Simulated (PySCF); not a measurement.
# C₂H₄OSSi: core binding energies at several levels of theory, part 3 of 4

PySCF 2.14.0. Atoms count from 0. The steps go on from the part before.

**6. Core-electron binding energies: HF, X2C**

The job: settings as JSON, then the geometry in Å.

```
{"job": {"kind": "xps", "xc": "HF"}, "charge": 0, "multiplicity": 1}
C      2.210823    -0.215766    -0.405175
C      1.059653    -0.278600    -0.014428
Si    -0.681337    -0.356063     0.555990
O     -1.637930    -1.026299    -0.618132
S     -1.226616     1.634330     1.134904
H      3.229521    -0.161799    -0.747799
H     -0.850881    -1.223133     1.741575
H     -1.639341    -0.607356    -1.483944
H     -0.408472     2.223520     0.235656
```

Level: delta-SCF UKS HF, pcX-2 on the ionised atom, pcseg-1 elsewhere, spin-free X2C.

What it wrote:

```text
ground state, core basis on atom 0 (C), 129 functions
  cycle   1  E = -840.85623789  |g| = 5.57e-01
  cycle   2  E = -840.92911918  |g| = 2.83e-01
  cycle   3  E = -840.94549147  |g| = 7.01e-02
  cycle   4  E = -840.94700355  |g| = 1.55e-02
  cycle   5  E = -840.94710300  |g| = 4.39e-03
  cycle   6  E = -840.94711066  |g| = 1.98e-03
  cycle   7  E = -840.94711252  |g| = 6.56e-04
  cycle   8  E = -840.94711289  |g| = 2.33e-04
  E(ground) = -840.94711289 Eh
hole in C 1s of atom 0
  cycle   1  E = -829.67800088  |g| = 1.48e+00
  cycle   2  E = -829.91030377  |g| = 9.77e-01
  cycle   3  E = -830.22725583  |g| = 2.13e-01
  cycle   4  E = -830.24729398  |g| = 5.72e-02
  cycle   5  E = -830.24989311  |g| = 2.86e-02
  cycle   6  E = -830.25213792  |g| = 2.64e-02
  cycle   7  E = -830.25483255  |g| = 2.45e-02
  cycle   8  E = -830.26080087  |g| = 1.90e-02
  cycle   9  E = -830.26314211  |g| = 1.09e-02
  cycle  10  E = -830.26314638  |g| = 7.97e-03
  cycle  11  E = -830.26342403  |g| = 9.00e-04
  cycle  12  E = -830.26342476  |g| = 5.94e-04
  cycle  13  E = -830.26342622  |g| = 1.24e-04
  E(ion) = -830.26342622 Eh   <S^2> = 1.2534   hole on atom = 1.000   binding energy = 290.718 eV
ground state, core basis on atom 1 (C), 129 functions
  cycle   1  E = -840.94920721  |g| = 2.81e-02
  cycle   2  E = -840.94929305  |g| = 9.62e-03
  cycle   3  E = -840.94930966  |g| = 5.91e-03
  cycle   4  E = -840.94931804  |g| = 3.55e-04
  E(ground) = -840.94931804 Eh
hole in C 1s of atom 1
  cycle   1  E = -829.70705043  |g| = 1.49e+00
  cycle   2  E = -829.92146396  |g| = 9.83e-01
  cycle   3  E = -830.24675127  |g| = 2.28e-01
  cycle   4  E = -830.26902230  |g| = 5.05e-02
  cycle   5  E = -830.27120910  |g| = 2.67e-02
  cycle   6  E = -830.27338426  |g| = 2.48e-02
  cycle   7  E = -830.27633318  |g| = 2.29e-02
  cycle   8  E = -830.28208526  |g| = 1.72e-02
  cycle   9  E = -830.28360696  |g| = 1.01e-02
  cycle  10  E = -830.28346341  |g| = 8.88e-03
  cycle  11  E = -830.28384855  |g| = 8.11e-04
  cycle  12  E = -830.28384812  |g| = 6.98e-04
  cycle  13  E = -830.28384962  |g| = 2.82e-04
  E(ion) = -830.28384962 Eh   <S^2> = 1.2352   hole on atom = 1.000   binding energy = 290.222 eV
ground state, core basis on atom 2 (Si), 140 functions
  cycle   1  E = -841.02326046  |g| = 7.82e-02
  cycle   2  E = -841.02366041  |g| = 1.07e-02
  cycle   3  E = -841.02368522  |g| = 3.35e-03
  cycle   4  E = -841.02368844  |g| = 8.14e-04
  cycle   5  E = -841.02368885  |g| = 2.50e-04
  E(ground) = -841.02368885 Eh
hole in Si 1s of atom 2
  cycle   1  E = -772.01791034  |g| = 4.32e+00
  cycle   2  E = -772.90377447  |g| = 1.05e+00
  cycle   3  E = -773.04143389  |g| = 2.13e-01
  cycle   4  E = -773.05948486  |g| = 9.10e-02
  cycle   5  E = -773.06366723  |g| = 1.42e-02
  cycle   6  E = -773.06381730  |g| = 4.87e-03
  cycle   7  E = -773.06386061  |g| = 2.04e-03
  cycle   8  E = -773.06386991  |g| = 1.26e-03
  cycle   9  E = -773.06387351  |g| = 8.06e-04
  cycle  10  E = -773.06387635  |g| = 6.12e-04
  cycle  11  E = -773.06387839  |g| = 5.51e-04
  cycle  12  E = -773.06387994  |g| = 5.28e-04
  cycle  13  E = -773.06388364  |g| = 4.84e-04
  E(ion) = -773.06388364 Eh   <S^2> = 0.7550   hole on atom = 1.000   binding energy = 1849.280 eV
hole in Si 2p of atom 2
  cycle   1  E = -836.73614284  |g| = 1.21e+00
  cycle   2  E = -836.98147110  |g| = 4.85e-01
  cycle   3  E = -837.04841625  |g| = 1.17e-01
  cycle   4  E = -837.05489242  |g| = 3.55e-02
  cycle   5  E = -837.05565702  |g| = 9.92e-03
  cycle   6  E = -837.05576564  |g| = 4.50e-03
  cycle   7  E = -837.05580957  |g| = 1.92e-03
  cycle   8  E = -837.05581705  |g| = 1.06e-03
  cycle   9  E = -837.05581932  |g| = 5.25e-04
  cycle  10  E = -837.05582019  |g| = 3.57e-04
  E(ion) = -837.05582019 Eh   <S^2> = 0.7583   hole on atom = 1.002   binding energy = 107.971 eV
  2p3/2 = 107.781 eV   2p1/2 = 108.376 eV
ground state, core basis on atom 3 (O), 129 functions
  cycle   1  E = -840.97809360  |g| = 3.60e-02
  cycle   2  E = -840.97821731  |g| = 8.03e-03
  cycle   3  E = -840.97822754  |g| = 4.58e-03
  cycle   4  E = -840.97823140  |g| = 5.84e-04
  cycle   5  E = -840.97823160  |g| = 2.55e-04
  E(ground) = -840.97823160 Eh
hole in O 1s of atom 3
  cycle   1  E = -820.39234356  |g| = 2.20e+00
  cycle   2  E = -820.92608646  |g| = 1.14e+00
  cycle   3  E = -821.19711029  |g| = 9.79e-02
  cycle   4  E = -821.19992771  |g| = 2.31e-02
  cycle   5  E = -821.20026007  |g| = 1.50e-02
  cycle   6  E = -821.20044048  |g| = 5.70e-03
  cycle   7  E = -821.20048008  |g| = 1.60e-03
  cycle   8  E = -821.20048379  |g| = 6.22e-04
  cycle   9  E = -821.20048451  |g| = 2.93e-04
  E(ion) = -821.20048451 Eh   <S^2> = 0.7680   hole on atom = 1.000   binding energy = 538.180 eV
ground state, core basis on atom 4 (S), 140 functions
  cycle   1  E = -841.07907622  |g| = 1.06e-01
  cycle   2  E = -841.07942670  |g| = 2.85e-02
  cycle   3  E = -841.07953511  |g| = 1.37e-02
  cycle   4  E = -841.07956931  |g| = 1.01e-03
  cycle   5  E = -841.07956971  |g| = 4.90e-04
  E(ground) = -841.07956971 Eh
hole in S 1s of atom 4
  cycle   1  E = -748.83387890  |g| = 5.05e+00
  cycle   2  E = -749.88001051  |g| = 1.12e+00
  cycle   3  E = -750.00492712  |g| = 1.13e-01
  cycle   4  E = -750.00787367  |g| = 2.38e-02
  cycle   5  E = -750.00808706  |g| = 8.03e-03
  cycle   6  E = -750.00812609  |g| = 3.07e-03
  cycle   7  E = -750.00813805  |g| = 1.53e-03
  cycle   8  E = -750.00814237  |g| = 8.99e-04
  cycle   9  E = -750.00814423  |g| = 4.17e-04
  E(ion) = -750.00814423 Eh   <S^2> = 0.7537   hole on atom = 1.000   binding energy = 2478.180 eV
hole in S 2p of atom 4
  cycle   1  E = -834.43885747  |g| = 1.48e+00
  cycle   2  E = -834.80727143  |g| = 5.22e-01
  cycle   3  E = -834.85593460  |g| = 3.31e-02
  cycle   4  E = -834.85658890  |g| = 1.99e-02
  cycle   5  E = -834.85683285  |g| = 8.89e-03
  cycle   6  E = -834.85696525  |g| = 5.14e-03
  cycle   7  E = -834.85702798  |g| = 2.56e-03
  cycle   8  E = -834.85704288  |g| = 1.09e-03
  cycle   9  E = -834.85704532  |g| = 4.00e-04
  E(ion) = -834.85704532 Eh   <S^2> = 0.7657   hole on atom = 1.001   binding energy = 169.324 eV
  2p3/2 = 168.910 eV   2p1/2 = 170.094 eV
```

It took 25 s on 1 thread of Arm Neoverse V1, shared host; peak memory 0.52 GiB.

Binding energies by hole, beside the orbital energy of the ground state; the difference holds orbital relaxation and, for a density functional, its self-interaction error:

```
       hole  stands for                   environment  ΔSCF (eV; 2p as the shell's mean)  −ε (eV)   ⟨S²⟩
  C1s on C0          C0        terminal alkyne carbon                  290.72 (doubtful)    306.6  1.253
  C1s on C1          C1                 alkyne carbon                  290.22 (doubtful)    305.9  1.235
Si1s on Si2         Si2  silicon bonded to C, O, S, H                            1849.28   1877.7  0.755
Si2p on Si2         Si2  silicon bonded to C, O, S, H                             107.98    116.7  0.758
  O1s on O3          O3        oxygen bonded to Si, H                             538.18    560.2  0.768
  S1s on S4          S4        sulfur bonded to Si, H                            2478.18   2510.1  0.754
  S2p on S4          S4        sulfur bonded to Si, H                             169.30    180.7  0.766
```

Doubtful: the ion did not converge, its hole moved, or its ⟨S²⟩ is well above 0.75.

With the spin-orbit splitting: Si2 2p3/2 107.78, 2p1/2 108.38 eV; S4 2p3/2 168.91, 2p1/2 170.09 eV. The table gives each 2p level as the mean over the whole 2p shell (two parts 2p3/2, one part 2p1/2), which differs a little from the single hole in the log.

**7. X-ray photoelectron lines: SCAN, X2C**

Same as in step 6 but for these lines:

```diff
@@ -1,2 +1,2 @@
-{"job": {"kind": "xps", "xc": "HF"}, "charge": 0, "multiplicity": 1}
+{"job": {"kind": "xps", "basis": "pcX-1"}, "charge": 0, "multiplicity": 1}
 C      2.210823    -0.215766    -0.405175
```

Method: delta-SCF UKS SCAN, pcX-1 on the ionised atom, pcseg-1 elsewhere, spin-free X2C.

What it wrote:

```text
ground state, core basis on atom 0 (C), 108 functions
  cycle   1  E = -842.90342885  |g| = 7.62e-01
  cycle   2  E = -842.64906528  |g| = 1.35e+00
  cycle   3  E = -843.01441408  |g| = 2.31e-01
  cycle   4  E = -843.02715806  |g| = 7.86e-02
  cycle   5  E = -843.02745184  |g| = 7.23e-02
  cycle   6  E = -843.02882564  |g| = 8.09e-03
  cycle   7  E = -843.02884329  |g| = 2.64e-03
  cycle   8  E = -843.02884434  |g| = 7.62e-04
  cycle   9  E = -843.02884746  |g| = 1.81e-04
  E(ground) = -843.08207372 Eh
hole in C 1s of atom 0
  cycle   1  E = -831.76120728  |g| = 1.50e+00
  cycle   2  E = -827.67321824  |g| = 2.57e+00
  cycle   3  E = -831.76400340  |g| = 9.02e-01
  cycle   4  E = -832.06428552  |g| = 7.48e-01
  cycle   5  E = -832.26965492  |g| = 3.51e-01
  cycle   6  E = -832.33348851  |g| = 8.13e-02
  cycle   7  E = -832.33645861  |g| = 5.04e-02
  cycle   8  E = -832.33800004  |g| = 1.85e-02
  cycle   9  E = -832.33836083  |g| = 9.47e-03
  cycle  10  E = -832.33851029  |g| = 6.21e-03
  cycle  11  E = -832.33862211  |g| = 2.80e-03
  cycle  12  E = -832.33863598  |g| = 1.35e-03
  cycle  13  E = -832.33863883  |g| = 5.59e-04
  cycle  14  E = -832.33863781  |g| = 1.37e-04
  E(ion) = -832.39098163 Eh   <S^2> = 0.8519   hole on atom = 1.000   binding energy = 290.919 eV
ground state, core basis on atom 1 (C), 108 functions
  cycle   1  E = -843.02675429  |g| = 6.37e-02
  cycle   2  E = -843.01915642  |g| = 1.79e-01
  cycle   3  E = -843.02768864  |g| = 9.89e-03
  cycle   4  E = -843.02771319  |g| = 3.82e-03
  cycle   5  E = -843.02771806  |g| = 1.04e-03
  cycle   6  E = -843.02771923  |g| = 4.15e-04
  E(ground) = -843.08078484 Eh
hole in C 1s of atom 1
  cycle   1  E = -831.77670636  |g| = 1.50e+00
  cycle   2  E = -828.81635256  |g| = 2.42e+00
  cycle   3  E = -831.92180218  |g| = 7.45e-01
  cycle   4  E = -832.12420045  |g| = 6.81e-01
  cycle   5  E = -832.31064591  |g| = 2.67e-01
  cycle   6  E = -832.34335714  |g| = 6.90e-02
  cycle   7  E = -832.34653171  |g| = 1.88e-02
  cycle   8  E = -832.34710713  |g| = 1.11e-02
  cycle   9  E = -832.34742226  |g| = 7.46e-03
  cycle  10  E = -832.34759925  |g| = 4.96e-03
  cycle  11  E = -832.34763358  |g| = 4.04e-03
  cycle  12  E = -832.34764493  |g| = 1.35e-03
  cycle  13  E = -832.34764669  |g| = 4.15e-04
  E(ion) = -832.39970203 Eh   <S^2> = 0.8607   hole on atom = 1.000   binding energy = 290.647 eV
ground state, core basis on atom 2 (Si), 120 functions
  cycle   1  E = -843.12565374  |g| = 1.87e-01
  cycle   2  E = -843.12252056  |g| = 1.20e-01
  cycle   3  E = -843.11602190  |g| = 1.93e-01
  cycle   4  E = -843.12620800  |g| = 1.56e-02
  cycle   5  E = -843.12626078  |g| = 6.02e-03
  cycle   6  E = -843.12627066  |g| = 1.18e-03
  cycle   7  E = -843.12627099  |g| = 3.00e-04
  E(ground) = -843.13603302 Eh
hole in Si 1s of atom 2
  cycle   1  E = -774.14264744  |g| = 4.35e+00
  cycle   2  E = -773.76841688  |g| = 2.31e+00
  cycle   3  E = -773.85526587  |g| = 1.44e+00
  cycle   4  E = -774.92106419  |g| = 6.93e-01
  cycle   5  E = -775.13297429  |g| = 3.18e-01
  cycle   6  E = -775.18950486  |g| = 7.49e-02
  cycle   7  E = -775.19262997  |g| = 4.19e-02
  cycle   8  E = -775.19362634  |g| = 1.18e-02
  cycle   9  E = -775.19366639  |g| = 5.83e-03
  cycle  10  E = -775.19368466  |g| = 1.17e-03
  cycle  11  E = -775.19368557  |g| = 3.83e-04
  E(ion) = -775.21315146 Eh   <S^2> = 0.7522   hole on atom = 1.000   binding energy = 1848.276 eV
hole in Si 2p of atom 2
  cycle   1  E = -838.80503369  |g| = 1.24e+00
  cycle   2  E = -838.27923695  |g| = 1.37e+00
  cycle   3  E = -838.79289253  |g| = 7.48e-01
  cycle   4  E = -839.08559668  |g| = 2.74e-01
  cycle   5  E = -839.11966761  |g| = 1.06e-01
  cycle   6  E = -839.12618654  |g| = 2.94e-02
  cycle   7  E = -839.12668919  |g| = 1.27e-02
  cycle   8  E = -839.12676240  |g| = 4.08e-03
  cycle   9  E = -839.12676610  |g| = 1.88e-03
  cycle  10  E = -839.12677041  |g| = 3.48e-04
  E(ion) = -839.14858483 Eh   <S^2> = 0.7515   hole on atom = 1.003   binding energy = 108.504 eV
  2p3/2 = 108.322 eV   2p1/2 = 108.944 eV
ground state, core basis on atom 3 (O), 108 functions
  cycle   1  E = -843.02876756  |g| = 3.58e-02
  cycle   2  E = -843.02825834  |g| = 4.97e-02
  cycle   3  E = -843.02877618  |g| = 2.93e-02
  cycle   4  E = -843.02899766  |g| = 6.38e-03
  cycle   5  E = -843.02901207  |g| = 1.17e-03
  cycle   6  E = -843.02901023  |g| = 4.68e-04
  E(ground) = -843.07849002 Eh
hole in O 1s of atom 3
  cycle   1  E = -822.41780527  |g| = 2.21e+00
  cycle   2  E = -820.30882433  |g| = 2.57e+00
  cycle   3  E = -822.84948779  |g| = 7.89e-01
  cycle   4  E = -823.01597931  |g| = 5.90e-01
  cycle   5  E = -823.14164722  |g| = 3.82e-01
  cycle   6  E = -823.21841093  |g| = 1.00e-01
  cycle   7  E = -823.22439900  |g| = 2.75e-02
  cycle   8  E = -823.22494829  |g| = 7.10e-03
  cycle   9  E = -823.22497717  |g| = 2.15e-03
  cycle  10  E = -823.22498079  |g| = 9.18e-04
  cycle  11  E = -823.22498090  |g| = 2.78e-04
  E(ion) = -823.27645501 Eh   <S^2> = 0.7614   hole on atom = 1.000   binding energy = 538.841 eV
ground state, core basis on atom 4 (S), 120 functions
  cycle   1  E = -843.17232089  |g| = 2.62e-01
  cycle   2  E = -843.17213200  |g| = 5.12e-02
  cycle   3  E = -843.17134989  |g| = 7.91e-02
  cycle   4  E = -843.17267142  |g| = 1.60e-02
  cycle   5  E = -843.17271803  |g| = 9.58e-03
  cycle   6  E = -843.17274082  |g| = 2.98e-03
  cycle   7  E = -843.17274220  |g| = 1.52e-04
  E(ground) = -843.20964978 Eh
hole in S 1s of atom 4
  cycle   1  E = -750.93177813  |g| = 5.08e+00
  cycle   2  E = -749.50593194  |g| = 2.45e+00
  cycle   3  E = -736.55601355  |g| = 3.41e+00
  cycle   4  E = -752.04709625  |g| = 4.27e-01
  cycle   5  E = -751.93825290  |g| = 6.28e-01
  cycle   6  E = -752.13419673  |g| = 1.33e-01
  cycle   7  E = -752.13720702  |g| = 1.11e-01
  cycle   8  E = -752.14305422  |g| = 3.48e-02
  cycle   9  E = -752.14365681  |g| = 7.39e-03
  cycle  10  E = -752.14369291  |g| = 7.05e-04
  cycle  11  E = -752.14369275  |g| = 3.05e-04
  E(ion) = -752.17283820 Eh   <S^2> = 0.7513   hole on atom = 1.000   binding energy = 2477.238 eV
hole in S 2p of atom 4
  cycle   1  E = -836.48816812  |g| = 1.51e+00
  cycle   2  E = -834.89768359  |g| = 1.69e+00
  cycle   3  E = -836.23834499  |g| = 1.00e+00
  cycle   4  E = -836.89179662  |g| = 2.25e-01
  cycle   5  E = -836.86356746  |g| = 3.33e-01
  cycle   6  E = -836.92109997  |g| = 9.00e-02
  cycle   7  E = -836.92529184  |g| = 2.98e-02
  cycle   8  E = -836.92568061  |g| = 1.28e-02
  cycle   9  E = -836.92574813  |g| = 2.29e-03
  cycle  10  E = -836.92575153  |g| = 6.14e-04
  cycle  11  E = -836.92575121  |g| = 2.50e-04
  E(ion) = -836.97023549 Eh   <S^2> = 0.7529   hole on atom = 1.001   binding energy = 169.783 eV
  2p3/2 = 169.542 eV   2p1/2 = 170.783 eV
```

It took 26 s on 1 thread of Arm Neoverse V1, shared host; peak memory 0.52 GiB.

Binding energies by hole, beside the orbital energy of the ground state; the difference holds orbital relaxation and, for a density functional, its self-interaction error:

```
       hole  stands for                   environment  ΔSCF (eV; 2p as the shell's mean)  −ε (eV)   ⟨S²⟩
  C1s on C0          C0        terminal alkyne carbon                  290.92 (doubtful)    274.2  0.852
  C1s on C1          C1                 alkyne carbon                  290.65 (doubtful)    273.8  0.861
Si1s on Si2         Si2  silicon bonded to C, O, S, H                            1848.28   1795.0  0.752
Si2p on Si2         Si2  silicon bonded to C, O, S, H                             108.53     97.7  0.752
  O1s on O3          O3        oxygen bonded to Si, H                             538.84    516.8  0.761
  S1s on S4          S4        sulfur bonded to Si, H                            2477.24   2415.0  0.751
  S2p on S4          S4        sulfur bonded to Si, H                             169.96    158.2  0.753
```

Doubtful: the ion did not converge, its hole moved, or its ⟨S²⟩ is well above 0.75.

With the spin-orbit splitting: Si2 2p3/2 108.32, 2p1/2 108.94 eV; S4 2p3/2 169.54, 2p1/2 170.78 eV. The table gives each 2p level as the mean over the whole 2p shell (two parts 2p3/2, one part 2p1/2), which differs a little from the single hole in the log.

[end of part 3 of 4]
